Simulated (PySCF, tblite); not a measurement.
# C6H10PS+: geometry, infrared bands and NMR shifts

What infrared bands and NMR shifts should C6H10PS+ (`CC[PH2+]c1ccsc1`) show?

Programs: tblite 0.8.0 and PySCF 2.14.0, with density-fitted response routines of our own. Each step states its level of theory. These are calculated values for one molecule in the gas phase, unless marked as measured. Atoms count from 0, in the outputs and in this text.

**1. Starting geometry**

18 atoms, charge 1, multiplicity 1; geometry from: force field or distance geometry start.

Bonds of the start (Å): C0–C1 1.53, C1–P2 1.79, P2–C3 1.82, C3–C4 1.41, C4–C5 1.38, C5–S6 1.71, S6–C7 1.72, C7–C3 1.38, C0–H8 1.09, C0–H9 1.09, C0–H10 1.09, C1–H11 1.09, C1–H12 1.11, P2–H13 1.42, P2–H14 1.40, C4–H15 1.08, C5–H16 1.08, C7–H17 1.09.

**2. Relaxing the molecule with GFN2-xTB**

The job: settings as JSON, then the geometry in Å.

```
{"job": {"kind": "relax", "xc": "GFN2-xTB", "basis": "xTB"}, "charge": 1, "multiplicity": 1}
C      2.976600     0.263300     0.174900
C      1.480700     0.320500     0.474900
P      0.512900    -0.553900    -0.757700
C     -1.195600    -0.330600    -0.166400
C     -2.018100     0.757900    -0.504700
C     -3.261000     0.671700     0.081900
S     -3.407400    -0.727100     1.053900
C     -1.807300    -1.224600     0.687600
H      3.546800     0.792600     0.942700
H      3.168900     0.725200    -0.791300
H      3.313200    -0.772200     0.130700
H      1.152400     1.355900     0.534300
H      1.294400    -0.138900     1.472400
H      0.643200    -0.011100    -2.060300
H      0.818400    -1.911700    -0.871700
H     -1.727700     1.573400    -1.153300
H     -4.082400     1.366000     0.001500
H     -1.416900    -2.150100     1.099000
```

Launch:

```console
$ OMP_NUM_THREADS=1 python probes_run.py task.json out
```

One launch serves the whole session: the jobs run in the order shown.

The program printed:

```text
step      E/eV     max force
  0    -632.82381    1.536
  1    -632.89671    0.614
  2    -632.92256    0.504
  3    -632.94463    0.486
  4    -632.95747    0.374
  5    -632.96397    0.158
  6    -632.96689    0.134
  7    -632.97005    0.166
  8    -632.97367    0.187
  9    -632.97720    0.152
 10    -632.98008    0.125
 11    -632.98230    0.107
 12    -632.98422    0.119
 13    -632.98612    0.122
 14    -632.98782    0.120
 15    -632.98928    0.132
 16    -632.99057    0.097
 17    -632.99163    0.074
 18    -632.99241    0.062
 19    -632.99298    0.058
 20    -632.99346    0.049
 21    -632.99397    0.055
 22    -632.99456    0.068
 23    -632.99530    0.084
 24    -632.99621    0.084
 25    -632.99732    0.073
 26    -632.99856    0.073
 27    -632.99988    0.081
 28    -633.00127    0.106
 29    -633.00285    0.093
 30    -633.00475    0.100
 31    -633.00687    0.109
 32    -633.00878    0.099
 33    -633.01009    0.094
 34    -633.01081    0.057
 35    -633.01124    0.058
 36    -633.01156    0.046
 37    -633.01182    0.037
 38    -633.01202    0.033
 39    -633.01217    0.029
 40    -633.01232    0.032
 41    -633.01248    0.035
 42    -633.01265    0.032
 43    -633.01280    0.030
 44    -633.01294    0.030
 45    -633.01308    0.040
 46    -633.01324    0.034
 47    -633.01340    0.031
 48    -633.01353    0.025
 49    -633.01363    0.024
 50    -633.01369    0.020
 51    -633.01374    0.017
 52    -633.01378    0.016
 53    -633.01381    0.017
 54    -633.01384    0.014
 55    -633.01386    0.009
 56    -633.01387    0.010
```

Relaxation path: (not every step is listed)

| step | energy from step 0 (eV) | largest force (eV/Å) |
| --- | --- | --- |
| 0 | 0.0000 | 1.5363 |
| 1 | -0.0729 | 0.6140 |
| 2 | -0.0987 | 0.5038 |
| 3 | -0.1208 | 0.4860 |
| 4 | -0.1337 | 0.3743 |
| 5 | -0.1402 | 0.1578 |
| 6 | -0.1431 | 0.1343 |
| 7 | -0.1462 | 0.1657 |
| 8 | -0.1499 | 0.1868 |
| 12 | -0.1604 | 0.1185 |
| 16 | -0.1668 | 0.0970 |
| 20 | -0.1697 | 0.0492 |
| 24 | -0.1724 | 0.0836 |
| 28 | -0.1775 | 0.1058 |
| 32 | -0.1850 | 0.0993 |
| 36 | -0.1878 | 0.0458 |
| 40 | -0.1885 | 0.0319 |
| 44 | -0.1891 | 0.0296 |
| 48 | -0.1897 | 0.0246 |
| 51 | -0.1899 | 0.0175 |
| 52 | -0.1900 | 0.0156 |
| 53 | -0.1900 | 0.0173 |
| 54 | -0.1900 | 0.0142 |
| 55 | -0.1901 | 0.0095 |
| 56 | -0.1901 | 0.0095 |

Distances of close pairs at the start and the end, largest changes first:

| bond | before (Å) | after (Å) | change (Å) |
| --- | --- | --- | --- |
| P2–C3 | 1.822 | 1.774 | -0.047 |
| P2–H13 | 1.417 | 1.376 | -0.041 |
| C1–P2 | 1.795 | 1.817 | +0.023 |
| C4–C5 | 1.377 | 1.355 | -0.022 |
| P2–H14 | 1.396 | 1.376 | -0.020 |
| C3–C4 | 1.406 | 1.424 | +0.018 |
| C1–H12 | 1.114 | 1.096 | -0.018 |
| S6–C7 | 1.715 | 1.699 | -0.016 |

The final coordinates are the input of the step that follows.

**3. Infrared spectrum with GFN2-xTB**

The job: settings as JSON, then the geometry in Å.

```
{"job": {"kind": "ir", "xc": "GFN2-xTB", "basis": "xTB"}, "charge": 1, "multiplicity": 1}
C      3.052440     0.222231     0.069970
C      1.614284     0.381021     0.559676
P      0.454958    -0.453177    -0.563909
C     -1.258611    -0.338747    -0.117986
C     -2.086196     0.759578    -0.487429
C     -3.345836     0.618649    -0.008165
S     -3.551900    -0.828465     0.891472
C     -1.932040    -1.273764     0.637543
H      3.729717     0.723288     0.756666
H      3.184736     0.663616    -0.916000
H      3.338655    -0.826641     0.020819
H      1.328552     1.437200     0.617325
H      1.484720    -0.051628     1.557907
H      0.630184     0.063709    -1.827539
H      0.822791    -1.775166    -0.664908
H     -1.750675     1.591434    -1.080632
H     -4.175704     1.284449    -0.137539
H     -1.548835    -2.191270     1.041080
```

The program printed:

```text
mode    cm-1     km/mol
  1      -4.2      0.50
  2      61.6      0.65
  3      71.9      0.48
  4     192.5      1.65
  5     206.3      1.09
  6     212.2      4.69
  7     264.3      1.59
  8     412.8      0.41
  9     446.3     20.80
 10     508.8      0.47
 11     546.6      3.96
 12     617.6      9.03
 13     705.6     16.64
 14     730.3     21.57
 15     748.2      6.21
 16     769.3     22.27
 17     805.7      6.89
 18     812.9     11.63
 19     831.7      1.95
 20     845.4     97.02
 21     888.9     19.23
 22     908.0     21.86
 23     999.7     21.55
 24    1004.9      2.09
 25    1009.2     27.30
 26    1058.1     40.12
 27    1068.9      3.38
 28    1093.9     11.73
 29    1153.8     17.25
 30    1183.6      0.01
 31    1230.6      4.84
 32    1330.2     37.92
 33    1396.0     16.40
 34    1415.4     86.05
 35    1417.7     12.85
 36    1471.7      8.13
 37    1477.7     17.83
 38    1497.3      8.04
 39    2415.7     38.80
 40    2446.6     54.69
 41    2927.3      0.04
 42    2936.6      8.43
 43    3036.0      7.40
 44    3038.3      5.09
 45    3060.7      0.78
 46    3127.8      0.56
 47    3151.4      1.84
 48    3172.9      6.95
```

The strongest bands and the atoms that carry them (share of the mass-weighted mode):

| cm⁻¹ | km/mol | atoms |
| --- | --- | --- |
| 769 | 22.3 | H16 60 %, H15 20 % |
| 845 | 97.0 | C5 27 %, H13 22 %, H14 21 % |
| 1009 | 27.3 | H13 42 %, H14 40 % |
| 1058 | 40.1 | C1 35 %, C0 27 %, H9 10 %, H10 10 % |
| 1330 | 37.9 | C3 38 %, C4 29 %, C5 11 % |
| 1415 | 86.0 | C3 47 %, C7 34 % |
| 2416 | 38.8 | H13 57 %, H14 41 % |
| 2447 | 54.7 | H14 56 %, H13 40 % |

**4. NMR shieldings: PBE0/pcSseg-1**

Settings changed since step 3:

```diff
@@ -1,2 +1,2 @@
-{"job": {"kind": "ir", "xc": "GFN2-xTB", "basis": "xTB"}, "charge": 1, "multiplicity": 1}
+{"job": {"kind": "nmr", "xc": "PBE0", "basis": "pcSseg-1"}, "charge": 1, "multiplicity": 1}
 C      3.052440     0.222231     0.069970
```

Level: GIAO PBE0/pcSseg-1 NMR shielding, non-relativistic, gas phase.

The program printed:

```text
coarse grid: 15968 points
cycle   1  E = -973.2281230616  dE =  1.550e+00  |g| = 4.150e-01  |ddm| = 4.028e+00
cycle   2  E = -973.2187346130  dE =  9.388e-03  |g| = 4.642e-01  |ddm| = 9.897e-01
cycle   3  E = -973.2739522251  dE = -5.522e-02  |g| = 6.941e-02  |ddm| = 5.318e-01
cycle   4  E = -973.2748544989  dE = -9.023e-04  |g| = 4.109e-02  |ddm| = 1.204e-01
cycle   5  E = -973.2752985357  dE = -4.440e-04  |g| = 1.046e-02  |ddm| = 4.746e-02
cycle   6  E = -973.2753246619  dE = -2.613e-05  |g| = 3.255e-03  |ddm| = 1.275e-02
cycle   7  E = -973.2753270639  dE = -2.402e-06  |g| = 7.172e-04  |ddm| = 3.545e-03
final grid: 144640 points
cycle   8  E = -973.3265040199  dE = -2.935e-05  |g| = 9.773e-03  |ddm| = 3.202e-02
cycle   9  E = -973.3264829322  dE =  2.109e-05  |g| = 1.321e-02  |ddm| = 2.084e-02
cycle  10  E = -973.3265278708  dE = -4.494e-05  |g| = 1.403e-03  |ddm| = 1.404e-02
cycle  11  E = -973.3265284278  dE = -5.570e-07  |g| = 3.401e-04  |ddm| = 2.053e-03
cycle  12  E = -973.3265284545  dE = -2.663e-08  |g| = 1.149e-04  |ddm| = 3.641e-04
cycle  13  E = -973.3265284574  dE = -2.972e-09  |g| = 3.095e-05  |ddm| = 1.119e-04
cycle  14  E = -973.3265284577  dE = -2.233e-10  |g| = 1.033e-05  |ddm| = 3.891e-05
converged SCF energy = -973.3265284577

GIAO shielding tensors (ppm)
atom      isotropic    diamagn.    paramagn.     s11        s22        s33       span
  0 C      177.119     245.557     -68.438    168.269    172.691    190.398     22.129
  1 C      163.944     257.460     -93.516    144.341    161.894    185.598     41.257
  2 P      371.436     971.068    -599.632    321.564    355.868    436.876    115.312
  3 C       80.565     265.052    -184.487      6.840     83.370    151.485    144.645
  4 C       53.944     250.785    -196.841    -31.669     45.155    148.346    180.015
  5 C       42.036     262.779    -220.743    -45.908     28.124    143.893    189.801
  6 S      195.686    1055.340    -859.655     49.547    141.293    396.217    346.671
  7 C       35.205     254.141    -218.936    -64.527     24.394    145.748    210.274
  8 H       29.377      25.526       3.851     24.340     25.989     37.802     13.462
  9 H       30.289      27.765       2.524     25.285     28.533     37.048     11.763
 10 H       30.301      27.585       2.717     25.241     28.622     37.041     11.800
 11 H       28.935      32.728      -3.793     23.441     28.944     34.420     10.978
 12 H       29.037      32.402      -3.366     23.682     28.992     34.436     10.753
 13 H       25.428      30.550      -5.122     20.685     24.465     31.134     10.449
 14 H       25.481      30.557      -5.076     20.565     24.818     31.061     10.496
 15 H       24.154      31.443      -7.289     20.124     25.229     27.110      6.987
 16 H       23.540      29.185      -5.645     20.179     24.308     26.133      5.954
 17 H       23.517      30.530      -7.013     20.184     23.782     26.584      6.400
```

Run time: 1.7 min. Hardware: 1 thread of AMD EPYC, shared host; peak memory 0.81 GiB.

The references, computed at this level on geometries of the same kind, shield at (ppm): ¹H TMS 31.72, ¹³C TMS 186.9, ³¹P H3PO4 318.4, ³³S CS2 504. Their shielding less the atom's gives the shift. The references are single molecules in the gas phase. Atoms listed in one row are averaged.

| atoms | environment | σ (ppm) | δ (ppm) |
| --- | --- | --- | --- |
| C7 | aromatic CH next to the ring sulfur | 35.2 | 151.7 |
| C5 | aromatic CH next to the ring sulfur | 42.0 | 144.9 |
| C4 | aromatic CH | 53.9 | 133.0 |
| C3 | substituted aromatic carbon | 80.6 | 106.4 |
| C1 | sp3 CH2 bonded to P | 163.9 | 23.0 |
| C0 | methyl carbon | 177.1 | 9.8 |
| H17 | hydrogen on an aromatic CH next to the ring sulfur | 23.52 | 8.20 |
| H16 | hydrogen on an aromatic CH next to the ring sulfur | 23.54 | 8.18 |
| H15 | hydrogen on an aromatic CH | 24.15 | 7.56 |
| H13, H14 | hydrogen on a phosphorus bonded to 2 C | 25.45 | 6.26 |
| H11, H12 | hydrogen on an sp3 CH2 bonded to P | 28.99 | 2.73 |
| H8, H9, H10 | hydrogen on a methyl carbon | 29.99 | 1.73 |
| P2 | phosphorus bonded to 2 C, 2 H | 371.4 | -53.1 |
| S6 | aromatic ring sulfur | 196 | 308 |

Charges from the same density, by scheme (e):

| atoms | Mulliken | IAO | Hirshfeld | ESP fit |
| --- | --- | --- | --- | --- |
| C0 | -0.29 | -0.43 | -0.10 | -0.32 |
| C1 | -0.49 | -0.46 | -0.07 | 0.00 |
| P2 | 0.63 | 0.94 | 0.47 | 0.33 |
| C3 | -0.43 | -0.30 | -0.08 | -0.02 |
| C4 | 0.02 | -0.18 | -0.06 | -0.28 |
| C5 | -0.24 | -0.29 | -0.05 | -0.19 |
| S6 | 0.40 | 0.48 | 0.23 | 0.24 |
| C7 | -0.22 | -0.30 | -0.05 | -0.31 |

Mayer bond orders: C0–C1 1.03, C1–P2 1.00, P2–C3 1.01, C3–C4 1.21, C4–C5 1.61, C5–S6 1.20, S6–C7 1.27, C7–C3 1.46.

Ring of atoms C3, C4, C5, S6, C7: NICS(0) -12.8, NICS(1) -11.8, NICS(1)zz -28.2 ppm.

The fields below are evaluated on a grid from the run's orbitals.

Frontier orbitals at PBE0/pcSseg-1, with the share of their density that lies nearest to each atom:

| orbital | energy (eV) | lies on |
| --- | --- | --- |
| HOMO | -11.35 | C5, C7 about 28 % each; C4 22 %; C3 6 % |
| LUMO | -5.28 | C7 26 %; S6 19 %; C3 13 % |

ELF in a plane through or near 7 of the atoms.

Values, 10 rows by 14 columns:
```
0.00 0.00 0.00 0.00 0.00 0.00 0.00 0.00 0.00 0.00 0.00 0.00 0.00 0.00
0.00 0.00 0.00 0.00 0.00 0.00 0.00 0.00 0.00 0.00 0.00 0.00 0.00 0.00
0.00 0.00 0.00 0.00 0.00 0.00 0.00 0.00 0.87 0.66 0.00 0.01 0.00 0.00
0.00 0.00 0.01 0.57 0.36 0.01 0.01 0.01 0.97 0.90 0.14 0.96 0.17 0.00
0.00 0.00 0.03 0.77 0.79 0.27 0.48 0.23 0.64 0.50 0.36 0.86 0.08 0.00
0.00 0.00 0.04 0.74 0.58 0.53 0.42 0.85 0.79 0.19 0.72 0.43 0.03 0.00
0.00 0.00 0.06 0.99 0.68 0.02 0.39 0.10 0.55 0.25 0.71 0.94 0.44 0.00
0.00 0.00 0.00 0.01 0.00 0.00 0.04 0.01 0.99 0.81 0.22 0.65 0.11 0.00
0.00 0.00 0.00 0.00 0.00 0.00 0.00 0.00 0.85 0.26 0.00 0.00 0.00 0.00
0.00 0.00 0.00 0.00 0.00 0.00 0.00 0.00 0.00 0.00 0.00 0.00 0.00 0.00
```
The map spans 13.5 Å across and 10.0 Å up, centred on the molecule. Atoms in the plane (x, y in Å): C0 (-3.1, 0.2), C3 (1.3, -0.2), C4 (2.1, 0.9), C7 (1.9, -1.4), H10 (-3.3, -0.8), H15 (1.7, 1.9), H17 (1.6, -2.4).

On the surface of density 0.002 e/bohr³ the electrostatic potential runs from 2.98 V near S6 to 5.95 V near H14.

**5. Outcome**

| quantity | value |
| --- | --- |
| strongest single infrared mode (GFN2-xTB) | 845 cm⁻¹, 97 km/mol |
| zero-point energy (GFN2-xTB) | 86.8 kcal/mol |
| ¹³C shifts against TMS (PBE0/pcSseg-1) | 151.7, 144.9, 133.0, 106.4, 23.0, 9.8 ppm |
| ¹H shifts against TMS (PBE0/pcSseg-1) | 8.20, 8.18, 7.56, 6.26, 2.73, 1.73 ppm |
| ³¹P shifts against H3PO4 (PBE0/pcSseg-1) | -53.1 ppm |
| ³³S shifts against CS2 (PBE0/pcSseg-1) | 308 ppm |

**Reading.** Over 56 steps the energy fell by 0.190 eV; of the bonded pairs, P2–C3 changed most, 1.822 to 1.774 Å. The lowest mode is slightly imaginary (4i cm⁻¹), a soft motion within the noise of the Hessian, so the minimum is not strictly shown. The strongest single mode, at 845 cm⁻¹, has its largest shares on C5, H13 and H14 (the list is cut at 3 atoms). GFN2-xTB is a fitted tight-binding method: band positions and strengths are rough. Its intensities can rank the bands wrongly. At PBE0/pcSseg-1: Shielding is most anisotropic at S6 (span 347 ppm, paramagnetic term -860 ppm). NICS(1)zz of -28 ppm above the planar ring from C3 marks a diatropic (aromatic) ring current. By nearest atom (PBE0/pcSseg-1), the HOMO sits on C5, C7 about 28 % each; C4 22 % and the LUMO on C7 26 %; S6 19 %.
